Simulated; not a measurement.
# CsI2: one candidate of a structure search

Where does this trial cell of CsI2 go when cell and atoms are let free?

Method: DFT PBE, scalar-relativistic, plane waves, PAW.

## 1. The structure to begin with

The structure is hexagonal, space group P6/mmm (No. 191). The conventional cell has a = 4.939 Å, b = 4.939 Å, c = 7.019 Å, α = 90.00°, β = 90.00°, γ = 120.00°. I (site symmetry -6m2) is surrounded by 3 I at 2.85 Å.

Coordinates:

```cif
data_structure
_symmetry_space_group_name_H-M 'P 1'
_symmetry_Int_Tables_number 1
_cell_length_a 4.9386
_cell_length_b 4.9386
_cell_length_c 7.0187
_cell_angle_alpha 90.000
_cell_angle_beta 90.000
_cell_angle_gamma 120.000
_cell_volume 148.25
loop_
_atom_site_label
_atom_site_type_symbol
_atom_site_fract_x
_atom_site_fract_y
_atom_site_fract_z
_atom_site_occupancy
Cs1 Cs 0.00000 0.00000 0.00000 1
I1 I 0.33333 0.66667 0.50000 1
I2 I 0.66667 0.33333 0.50000 1
```

Recipe of the guess: random cell by space group and Wyckoff sites (P6/mmm, No. 191). Its size is a rough estimate.

## 2. Probe: one point on a coarse mesh

Contents of input.yaml:

```yaml
crystal:
  lattice:
    - [4.93861231, 0.0, 0.0]
    - [-2.46930615, 4.27696372, 0.0]
    - [0.0, 0.0, 7.01869653]
  atoms:
    - { symbol: Cs, position: [0.0, 0.0, 0.0] }
    - { symbol: I, position: [0.33333333, 0.66666667, 0.5] }
    - { symbol: I, position: [0.66666667, 0.33333333, 0.5] }
basis:
  ecutwfc: 420
kpoints:
  mp_grid: { grid: [6, 6, 4] }
hamiltonian:
  xc: pbe
scf:
  occupations: { method: gaussian, width: 0.1 }
  lower_state_search: "off"
output:
  forces: true
  stress: true
  eigenvalues: true
```

On the command line:

```sh
$ dft run input.yaml --threads 1 --pin off --max-ram 2560MiB --backend cpu --events-out ev --progress --plain --runs-dir out
```

Standard output, cut to the lines that bear on the results:

```text
Warning: RAYON_NUM_THREADS=1 ignored (pool sized by the plan → 1); use --threads N
[...]
Pseudopotentials: kind: paw
Pseudopotential: Cs, paw, valence charge 9, recommended cutoff 420 eV (normal), Cs.paw
Pseudopotential: I, paw, valence charge 17, recommended cutoff 420 eV (normal), I.paw
Functional definition: PBE
[...]
Crystal: 3 atoms, lattice volume = 148.251 Å³
Basis set: ecut = 420 eV, 2921 PW (Γ), exchange–correlation on 72×72×96 points (8 copies of the dense FFT grid, shifted against one another)
Bands: 26, of which v1, the nominal top of the filled ones, is band 22 counted from 1 (21 counted from 0)
Symmetry: 24 space group operations
Space group: P6/mmm (ITA 191), of the structure as read, at distance tolerance 5.3e-5 Å
k-points: 21 of 144
[...]
SCF iter   1: F=—  HF=-20696.360965 eV  |F-HF|=—  |Δ(HF+E_count)|=         —  Δρ=2.12e-3  dr2=4.16e-2  ethr=1.77e-3  ⟨swp⟩=8.0  Hψ=2848  notcnv=0
[...]
SCF iter   6: F=-20696.357107 eV  HF=-20696.357107 eV  |F-HF|=1.25e-8  |Δ(HF+E_count)|=   5.38e-7  Δρ=5.25e-6  dr2=3.85e-8  ethr=2.33e-10  ⟨swp⟩=10.5  Hψ=2782  notcnv=0
[...]
SCF converged after 6 iterations
Free energy (F): -20696.357107 eV
[...]
E sigma→0 (E₀):  -20696.348180 eV
Entropy (-TS):   -0.017854 eV (-5.951 meV/atom)
Fermi energy:    6.675943 eV
[...]
--- Forces (eV/Å), atoms counted from 1 ---
  atom   1  Cs    -0.00000000     0.00000000     0.00000000
  atom   2  I      0.00000000     0.00000000     0.00000000
  atom   3  I     -0.00000000    -0.00000000    -0.00000000
[...]
--- Stress (GPa, compression-positive) ---
       13.320166      -0.000000       0.000000
       -0.000000      13.320166       0.000000
        0.000000       0.000000      -3.059759
  P = ⅓ Tr σ = 7.8602 GPa (78.602 kbar)
--- Band table (eV; the first three rows and the last of 21) ---
  k-point 0: bands = ["-39.4822", "-39.4822", "-39.4402", "-39.4402", "-39.3847", "-39.3847", "-39.3701", "-39.3635", "-39.3635", "-39.3237", "-17.3395", "-9.0459", "-4.8110", "-4.0771", "-4.0581", "-4.0581", "0.8145", "0.8145", "1.4569", "5.0166", "5.0891", "5.0891", "5.8593", "8.9940", [...]
[...]
```

Run time: 5.2 s. Hardware: 1 thread of Intel Xeon Platinum 8259CL at 2.50GHz (Skylake/Cascade Lake), shared host; peak memory 0.47 GiB.

The probe gives pressure 7.9 GPa, largest force 0.00 eV/Å, gap on this mesh none (metal). A cheap, loose relaxation comes first.

## 3. A loose first relaxation

Edit input.yaml of step 2 so:

```diff
@@ -22 +22,6 @@
   eigenvalues: true
+relax:
+  adjacent_minimum: "off"
+  f_tol: 0.04
+  max_steps: 70
+  cell: { stress_tol: 0.4 }
```

On the command line:

```sh
$ dft run input.yaml --threads 1 --pin off --max-ram 2560MiB --backend cpu --events-out ev --progress --plain --runs-dir out
```

Standard output:

```text
Warning: RAYON_NUM_THREADS=1 ignored (pool sized by the plan → 1); use --threads N
Engine: dft, x86_64-unknown-linux-gnu
[... 4 set-up lines as earlier in the session ...]
  parameter kappa = 0.804
  parameter beta = 0.06672455060314922
  exchange = pbe_x(kappa = kappa, mu = beta*pi^2/3)
  correlation = pbe_c(beta = beta)
Crystal: 3 atoms, lattice volume = 148.251 Å³
Basis set: ecut = 420 eV, 2921 PW (Γ), exchange–correlation on 72×72×96 points (8 copies of the dense FFT grid, shifted against one another)
Bands: 26, of which v1, the nominal top of the filled ones, is band 22 counted from 1 (21 counted from 0)
[... 2 set-up lines as earlier in the session ...]
k-points: 21 of 144
Non-local potential: Cs, projectors of the file, l = 0: 3, l = 1: 2, l = 2: 2, l = 3: 2
Non-local potential: I, projectors of the file, l = 0: 2, l = 1: 2, l = 2: 2, l = 3: 2
PAW form: soft (Blöchl's): semilocal exchange-correlation on the pseudo side does not see the compensation charge
PAW one-centre angular grid: Cs, 194 points (default); XC on 64 Gauss nodes
PAW one-centre angular grid: I, 590 points (default); XC on 64 Gauss nodes
Initial density: superposition of atomic densities (neutral atoms: chi_scale 0, normalization atom), corrected by the library's trained network
Initial wavefunctions: pseudopotential atomic-orbital guess
Functional: x = pbe(κ = 0.804, μ = 0.2195149727645171), c = pbe(β = 0.06672455060314922)
SCF iter   1: F=—  HF=-20696.360923 eV  |F-HF|=—  |Δ(HF+E_count)|=         —  Δρ=2.12e-3  dr2=4.16e-2  ethr=1.77e-3  ⟨swp⟩=8.2  Hψ=2855  notcnv=0
preconditioner: auto → LDOS  [metal: Δε(μ)=0.085 eV  Ē_g=9.281 eV  σ=0.100 eV  W_gap=0.41  n_scr=22 (ndim 8)  ℏωp=13.6 eV  f_vac=0.149  D(μ)=3.53/eV (n_scr^D=22)  β→1.0]
SCF iter   2: F=—  HF=-20696.357185 eV  |F-HF|=—  |Δ(HF+E_count)|=   3.74e-3  Δρ=7.39e-4  dr2=9.50e-4  ethr=9.67e-5  ⟨swp⟩=2.5  Hψ=966  notcnv=0  defer=5
SCF iter   3: F=—  HF=-20696.357187 eV  |F-HF|=—  |Δ(HF+E_count)|=   2.49e-6  Δρ=3.80e-4  dr2=3.02e-4  ethr=2.21e-6  ⟨swp⟩=2.1  Hψ=996  notcnv=0  defer=5
SCF iter   4: F=—  HF=-20696.357106 eV  |F-HF|=—  |Δ(HF+E_count)|=   8.12e-5  Δρ=7.52e-5  dr2=1.30e-5  ethr=7.01e-7  ⟨swp⟩=2.0  Hψ=992  notcnv=0  defer=5
SCF iter   5: F=—  HF=-20696.357107 eV  |F-HF|=—  |Δ(HF+E_count)|=   6.50e-7  Δρ=2.13e-5  dr2=8.70e-7  ethr=3.03e-8  ⟨swp⟩=2.0  Hψ=764  notcnv=0  defer=5
SCF iter   6: F=-20696.357107 eV  HF=-20696.357107 eV  |F-HF|=1.23e-8  |Δ(HF+E_count)|=   5.39e-7  Δρ=5.25e-6  dr2=3.83e-8  ethr=2.33e-10  ⟨swp⟩=10.7  Hψ=2780  notcnv=0
SCF 1 converged in 6 iterations: F = -20696.357107 eV  dr2 = 3.83e-8
relax step   1: F+E_penalty+E_count = -20696.35710739 eV  Δ(F+E_penalty+E_count) = +0.000e0 eV  max|allowed force component| = 2.429e-17 eV/Å  Δτ_max = 0.0000 Å  P = +7.860 GPa  Ω = 148.251 Å³  (6 SCF iters, dr2 threshold 1.00e-7 eV, accepted)
Crystal: 3 atoms, lattice volume = 160.461 Å³
Basis set: ecut = 420 eV, 3173 PW (Γ), exchange–correlation on 72×72×96 points (8 copies of the dense FFT grid, shifted against one another)
Initial density: handed on by an earlier stage of this run
Initial wavefunctions: those handed on with the density
iter 1 solved again at ethr=6.29e-4 eV; its pass at ethr=3.10e-3 eV (dr2=2.71e-1 eV) is discarded
SCF iter   1: F=—  HF=-20697.497702 eV  |F-HF|=—  |Δ(HF+E_count)|=         —  Δρ=4.64e-3  dr2=2.71e-1  ethr=6.29e-4  ⟨swp⟩=1.1  Hψ=3917  notcnv=0
preconditioner: auto → LDOS  [insulator: Δε(μ)=0.136 eV  Ē_g=9.635 eV  σ=0.100 eV  W_gap=0.66  n_scr=22 (ndim 8)  ℏωp=13.4 eV  f_vac=0.169  D(μ)=1.36/eV (n_scr^D=2)  ε∞_Penn≈2.9  β→1.0]
SCF iter   2: F=—  HF=-20697.442458 eV  |F-HF|=—  |Δ(HF+E_count)|=   5.52e-2  Δρ=3.93e-3  dr2=1.52e-1  ethr=6.29e-4  ⟨swp⟩=4.1  Hψ=990  notcnv=0  defer=1
SCF iter   3: F=—  HF=-20697.404760 eV  |F-HF|=—  |Δ(HF+E_count)|=   3.77e-2  Δρ=5.87e-4  dr2=3.18e-3  ethr=3.53e-4  ⟨swp⟩=3.0  Hψ=904  notcnv=0  defer=9
SCF iter   4: F=—  HF=-20697.404692 eV  |F-HF|=—  |Δ(HF+E_count)|=   6.74e-5  Δρ=2.50e-4  dr2=2.06e-4  ethr=7.40e-6  ⟨swp⟩=2.6  Hψ=965  notcnv=0  defer=9
SCF iter   5: F=—  HF=-20697.404676 eV  |F-HF|=—  |Δ(HF+E_count)|=   1.67e-5  Δρ=6.66e-5  dr2=2.00e-5  ethr=4.79e-7  ⟨swp⟩=2.7  Hψ=1005  notcnv=0  defer=9
SCF iter   6: F=—  HF=-20697.404680 eV  |F-HF|=—  |Δ(HF+E_count)|=   4.14e-6  Δρ=1.26e-5  dr2=3.54e-7  ethr=4.64e-8  ⟨swp⟩=2.0  Hψ=669  notcnv=0  defer=9
SCF iter   7: F=-20697.404681 eV  HF=-20697.404681 eV  |F-HF|=3.43e-8  |Δ(HF+E_count)|=   7.87e-7  Δρ=2.79e-6  dr2=3.09e-8  ethr=6.98e-10  ⟨swp⟩=10.1  Hψ=2737  notcnv=0
SCF 2 converged in 7 iterations: F = -20697.404681 eV  dr2 = 3.09e-8
relax step   2: F+E_penalty+E_count = -20697.40468057 eV  Δ(F+E_penalty+E_count) = -1.048e0 eV  max|allowed force component| = 2.236e-17 eV/Å  Δτ_max = 0.0000 Å  P = +4.432 GPa  Ω = 160.461 Å³  energy of the carried Pulay correction = -7.954e-4 eV  (7 SCF iters, dr2 threshold 3.00e-7 eV, accepted)
Crystal: 3 atoms, lattice volume = 169.635 Å³
Basis set: ecut = 420 eV, 3365 PW (Γ), exchange–correlation on 72×72×96 points (8 copies of the dense FFT grid, shifted against one another)
iter 1 solved again at ethr=7.35e-5 eV; its pass at ethr=3.10e-3 eV (dr2=3.16e-2 eV) is discarded
SCF iter   1: F=—  HF=-20698.211725 eV  |F-HF|=—  |Δ(HF+E_count)|=         —  Δρ=2.00e-3  dr2=3.15e-2  ethr=7.35e-5  ⟨swp⟩=2.0  Hψ=3870  notcnv=0
preconditioner: auto → LDOS  [insulator: Δε(μ)=0.378 eV  Ē_g=9.561 eV  σ=0.100 eV  W_gap=0.84  n_scr=22 (ndim 8)  ℏωp=13.1 eV  f_vac=0.206  D(μ)=1.32/eV (n_scr^D=2)  ε∞_Penn≈2.9  β→1.0]
SCF iter   2: F=—  HF=-20698.200669 eV  |F-HF|=—  |Δ(HF+E_count)|=   1.11e-2  Δρ=1.05e-3  dr2=5.78e-3  ethr=7.32e-5  ⟨swp⟩=3.2  Hψ=971  notcnv=0
SCF iter   3: F=—  HF=-20698.198395 eV  |F-HF|=—  |Δ(HF+E_count)|=   2.27e-3  Δρ=1.36e-4  dr2=4.39e-5  ethr=1.34e-5  ⟨swp⟩=2.0  Hψ=810  notcnv=0
SCF iter   4: F=—  HF=-20698.198396 eV  |F-HF|=—  |Δ(HF+E_count)|=   3.51e-7  Δρ=4.63e-5  dr2=4.17e-6  ethr=1.02e-7  ⟨swp⟩=2.3  Hψ=989  notcnv=0
SCF iter   5: F=-20698.198395 eV  HF=-20698.198395 eV  |F-HF|=3.65e-9  |Δ(HF+E_count)|=   4.17e-7  Δρ=1.12e-5  dr2=2.65e-7  ethr=6.98e-10  ⟨swp⟩=7.8  Hψ=3276  notcnv=0
SCF 3 converged in 5 iterations: F = -20698.198395 eV  dr2 = 2.65e-7
relax step   3: F+E_penalty+E_count = -20698.19839529 eV  Δ(F+E_penalty+E_count) = -7.937e-1 eV  max|allowed force component| = 5.860e-17 eV/Å  Δτ_max = 0.0000 Å  P = +2.213 GPa  Ω = 169.635 Å³  energy of the carried Pulay correction = -1.387e-3 eV  (5 SCF iters, dr2 threshold 3.00e-7 eV, accepted)
[... from here on, the SCF cycles and remarks between the steps are left out ...]
relax step   4: F+E_penalty+E_count = -20698.67998141 eV  Δ(F+E_penalty+E_count) = -4.816e-1 eV  max|allowed force component| = 1.952e-17 eV/Å  Δτ_max = 0.0000 Å  P = +0.734 GPa  Ω = 174.401 Å³  energy of the carried Pulay correction = -1.723e-3 eV  (5 SCF iters, dr2 threshold 3.00e-7 eV, accepted)
relax step   5: F+E_penalty+E_count = -20698.91325155 eV  Δ(F+E_penalty+E_count) = -2.333e-1 eV  max|allowed force component| = 2.284e-17 eV/Å  Δτ_max = 0.0000 Å  P = -0.100 GPa  Ω = 174.059 Å³  energy of the carried Pulay correction = -1.770e-3 eV  (5 SCF iters, dr2 threshold 3.00e-7 eV, accepted)
relax step   6: F+E_penalty+E_count = -20699.03430588 eV  Δ(F+E_penalty+E_count) = -1.211e-1 eV  max|allowed force component| = 1.619e-17 eV/Å  Δτ_max = 0.0000 Å  P = -0.552 GPa  Ω = 169.516 Å³  energy of the carried Pulay correction = -1.576e-3 eV  (5 SCF iters, dr2 threshold 3.00e-7 eV, accepted)
relax step   7: F+E_penalty+E_count = -20699.10442223 eV  Δ(F+E_penalty+E_count) = -7.012e-2 eV  max|allowed force component| = 1.879e-17 eV/Å  Δτ_max = 0.0000 Å  P = -0.656 GPa  Ω = 161.417 Å³  energy of the carried Pulay correction = -1.160e-3 eV  (5 SCF iters, dr2 threshold 3.00e-7 eV, accepted)
relax step   8: F+E_penalty+E_count = -20699.13703815 eV  Δ(F+E_penalty+E_count) = -3.262e-2 eV  max|allowed force component| = 3.079e-17 eV/Å  Δτ_max = 0.0000 Å  P = -0.287 GPa  Ω = 150.545 Å³  energy of the carried Pulay correction = -5.360e-4 eV  (5 SCF iters, dr2 threshold 3.00e-7 eV, accepted)
relax step   9: F+E_penalty+E_count = -20699.19740898 eV  Δ(F+E_penalty+E_count) = -6.037e-2 eV  max|allowed force component| = 3.137e-17 eV/Å  Δτ_max = 0.0000 Å  P = +0.417 GPa  Ω = 150.545 Å³  stress off target by 6.49e-1 GPa  SCF on the basis re-selected at this cell (its energy is not comparable with the rows above)  (6 SCF iters)
relax step  10: F+E_penalty+E_count = -20699.20364789 eV  Δ(F+E_penalty+E_count) = -6.239e-3 eV  max|allowed force component| = 2.159e-17 eV/Å  Δτ_max = 0.0000 Å  P = +0.266 GPa  Ω = 151.610 Å³  energy of the carried Pulay correction = -6.298e-5 eV  (4 SCF iters, dr2 threshold 3.00e-7 eV, accepted)
iter 1 solved again at ethr=3.34e-7 eV; its pass at ethr=3.10e-3 eV (dr2=1.44e-4 eV) is discarded
SCF iter   1: F=—  HF=-20699.199449 eV  |F-HF|=—  |Δ(HF+E_count)|=         —  Δρ=2.16e-4  dr2=2.39e-6  ethr=3.34e-7  ⟨swp⟩=3.8  Hψ=4254  notcnv=0
preconditioner: auto → LDOS  [insulator: Δε(μ)=0.140 eV  Ē_g=9.984 eV  σ=0.100 eV  W_gap=0.68  n_scr=26 (ndim 8)  ℏωp=13.8 eV  f_vac=0.112  D(μ)=1.84/eV (n_scr^D=8)  ε∞_Penn≈2.9  β→1.0]
SCF iter   2: F=—  HF=-20699.203712 eV  |F-HF|=—  |Δ(HF+E_count)|=   4.26e-3  Δρ=1.41e-5  dr2=7.91e-7  ethr=5.57e-9  ⟨swp⟩=2.6  Hψ=807  notcnv=0
SCF iter   3: F=—  HF=-20699.203709 eV  |F-HF|=—  |Δ(HF+E_count)|=   3.30e-6  Δρ=7.57e-6  dr2=6.70e-8  ethr=1.84e-9  ⟨swp⟩=2.0  Hψ=768  notcnv=0
SCF iter   4: F=—  HF=-20699.203712 eV  |F-HF|=—  |Δ(HF+E_count)|=   3.84e-6  Δρ=1.19e-6  dr2=1.93e-9  ethr=1.56e-10  ⟨swp⟩=2.0  Hψ=770  notcnv=0
SCF iter   5: F=-20699.203712 eV  HF=-20699.203712 eV  |F-HF|=8.37e-11  |Δ(HF+E_count)|=   7.54e-9  Δρ=2.18e-7  dr2=9.90e-11  ethr=4.47e-12  ⟨swp⟩=7.0  Hψ=2476  notcnv=0
SCF 11 converged in 5 iterations: F = -20699.203712 eV  dr2 = 9.90e-11
relax step  11: F+E_penalty+E_count = -20699.20371241 eV  Δ(F+E_penalty+E_count) = -6.452e-5 eV  max|allowed force component| = 1.908e-17 eV/Å  Δτ_max = 0.0000 Å  P = +0.266 GPa  Ω = 151.610 Å³  stress off target by 3.99e-1 GPa  SCF on the basis re-selected at this cell (its energy is not comparable with the rows above)  (5 SCF iters)
basis re-selected at this cell: Δ(F+E_penalty+E_count) = -6.452e-5 eV, ΔP = -0.001 GPa vs the last step (what re-selecting the basis moved, of the pressure what is left beyond the Pulay correction that the steps carried, after the strain that the cell walked since its last selection, with what the two solves' SCF thresholds leave and, on support functions, any second-order correction that the steps lacked; it is no measure of the basis error at this ecutwfc). This SCF's stress stands 3.99e-1 GPa from its target on what of the cell is left free (relax.cell.stress_tol is 4.00e-1 GPa) and its largest allowed force component is 1.91e-17 eV/Å (relax.f_tol is 4.00e-2 eV/Å): within both
SCF converged after 5 iterations
Free energy (F): -20699.203712 eV
Harris-Foulkes:  -20699.203712 eV  (|F-HF|=8.37e-11)
Internal energy: -20699.194531 eV  (E = F + TS)
E sigma→0 (E₀):  -20699.199122 eV
Entropy (-TS):   -0.009181 eV (-3.060 meV/atom)
Fermi energy:    4.213625 eV
--- Per-component energies (eV) ---
  E_band       = -865.734665
  E_kinetic    = 519.239030
  E_local      = -4890.533920  (includes V_loc(G=0)·N_el)
  E_nonlocal   = -152.801266
  E_hartree    = 2446.129450
  E_xc         = -430.231314
  E_vxc        = -383.211828  (∫ρ·V_xc dr)
  E_paw        = -14697.369360  (= ΣΔE_a)
  E_vpaw       = -850.684703  (= ΣTr[D̂ρ^β])
  E_aug_tail   = -0.000014  (compensation charges beyond the density's cutoff)
  E_ewald      = -3493.627135
  E_smearing   = -0.009181  (= −TS)
  E_closure    = 0.000000  (closes the sum)
  Σ components = -20699.203712   (vs F -20699.203712, Δ=0.00e0)
--- Forces (eV/Å), atoms counted from 1 ---
  atom   1  Cs    -0.00000000    -0.00000000     0.00000000
  atom   2  I      0.00000000    -0.00000000     0.00000000
  atom   3  I     -0.00000000     0.00000000    -0.00000000
  max |Σ_I F_I| component: 2.31e-18 eV/Å
--- Stress (GPa, compression-positive) ---
        0.398601       0.000000      -0.000000
        0.000000       0.398601       0.000000
       -0.000000       0.000000      -0.000478
  P = ⅓ Tr σ = 0.2656 GPa (2.656 kbar)
--- Band table (eV; the first three rows and the last of 21) ---
  k-point 0: bands = ["-40.2179", "-40.2179", "-40.2134", "-40.2134", "-40.1285", "-40.1285", "-40.1266", "-40.1266", "-40.0990", "-40.0944", "-17.1609", "-8.2452", "-6.9241", "-3.9604", "-3.9604", "-3.9268", "1.1820", "1.1820", "2.3028", "3.5743", "3.6336", "3.6336", "7.2443", "7.6801", "10.1394", "10.1394"]
  k-point 1: bands = ["-40.2179", "-40.2179", "-40.2134", "-40.2134", "-40.1285", "-40.1285", "-40.1267", "-40.1267", "-40.0990", "-40.0944", "-17.1563", "-8.2362", "-6.9063", "-3.9835", "-3.9433", "-3.9433", "1.2380", "1.2380", "1.8000", "3.2928", "3.5395", "3.5395", "8.3274", "8.6437", "9.0561", "9.0561"]
  k-point 2: bands = ["-40.2179", "-40.2179", "-40.2134", "-40.2134", "-40.1285", "-40.1285", "-40.1267", "-40.1267", "-40.0990", "-40.0944", "-17.1516", "-8.2275", "-6.8882", "-4.0364", "-3.9260", "-3.9260", "1.2965", "1.2965", "1.3997", "3.0420", "3.4469", "3.4469", "8.4446", "8.4446", "9.7459", "10.1207"]
  k-point 20: bands = ["-40.2199", "-40.2157", "-40.2157", "-40.2114", "-40.1286", "-40.1276", "-40.1276", "-40.1265", "-40.0966", "-40.0966", "-17.1502", "-7.6182", "-7.6182", "-4.1367", "-3.9697", "-3.9697", "0.9102", "2.2335", "2.2335", "2.5211", "2.5211", "4.7684", "8.2855", "9.6726", "10.0766", "10.0766"]
--- Relaxed structure (9 steps of the walk, 9 accepted, 2 SCFs on fresh bases) ---
  F+E_penalty+E_count = -20699.20371241 eV   max|allowed force component| = 1.908e-17 eV/Å   (the final SCF, on the basis selected at the relaxed cell)
  cell:  # Å, volume = 151.6100 Å³
    - [5.966270779606319, -3.4874453804137045e-9, -9.5846993077236e-34]
    - [-2.983135386782943, 5.166942062739583, -3.9552103296275144e-35]
    - [-3.4054149006496465e-34, -3.4054149006496465e-34, 4.918029958490604]
  atoms:
    - { symbol: Cs, position: [1.3050027770938906e-35, 5.047342486496966e-35, 4.335138025780656e-36] }
    - { symbol: I, position: [0.3333333333333333, 0.6666666666666666, 0.5] }
    - { symbol: I, position: [0.6666666666666666, 0.33333333333333326, 0.5] }
```

Wall time 74 s (1 thread of Intel Xeon Platinum 8259CL at 2.50GHz (Skylake/Cascade Lake), shared host); peak memory 0.49 GiB.

Relaxation path:

| step | energy from step 1 (eV/cell) | largest force component (eV/Å) | pressure (GPa) | volume (Å³) |
| --- | --- | --- | --- | --- |
| 1 | 0.0000 | 0.0000 | 7.86 | 148.25 |
| 2 | -1.0476 | 0.0000 | 4.43 | 160.46 |
| 3 | -1.8413 | 0.0000 | 2.21 | 169.63 |
| 4 | -2.3229 | 0.0000 | 0.73 | 174.40 |
| 5 | -2.5561 | 0.0000 | -0.10 | 174.06 |
| 6 | -2.6772 | 0.0000 | -0.55 | 169.52 |
| 7 | -2.7473 | 0.0000 | -0.66 | 161.42 |
| 8 | -2.7799 | 0.0000 | -0.29 | 150.55 |
| 9 | -2.8403 | 0.0000 | 0.42 | 150.55 |
| 10 | -2.8465 | 0.0000 | 0.27 | 151.61 |
| 11 | -2.8466 | 0.0000 | 0.27 | 151.61 |

Step 1 is the start. Steps 9, 11 each repeat the geometry before them on a plane-wave basis chosen anew, so the energy can jump there without any move.

|  | before | after | change |
| --- | --- | --- | --- |
| a (Å) | 4.939 | 5.966 | +20.8 % |
| b (Å) | 4.939 | 5.966 | +20.8 % |
| c (Å) | 7.019 | 4.918 | -29.9 % |
| volume (Å³/atom) | 49.42 | 50.54 | +2.3 % |
| shortest distance (Å) | 2.851 | 3.445 | +20.8 % |
| space group (0.01 Å) | P6/mmm | P6/mmm | same |

Forces and stress were held to the start's 24 operations: a distortion of lower symmetry was not tested.

(Continued in part 2 of 2.)
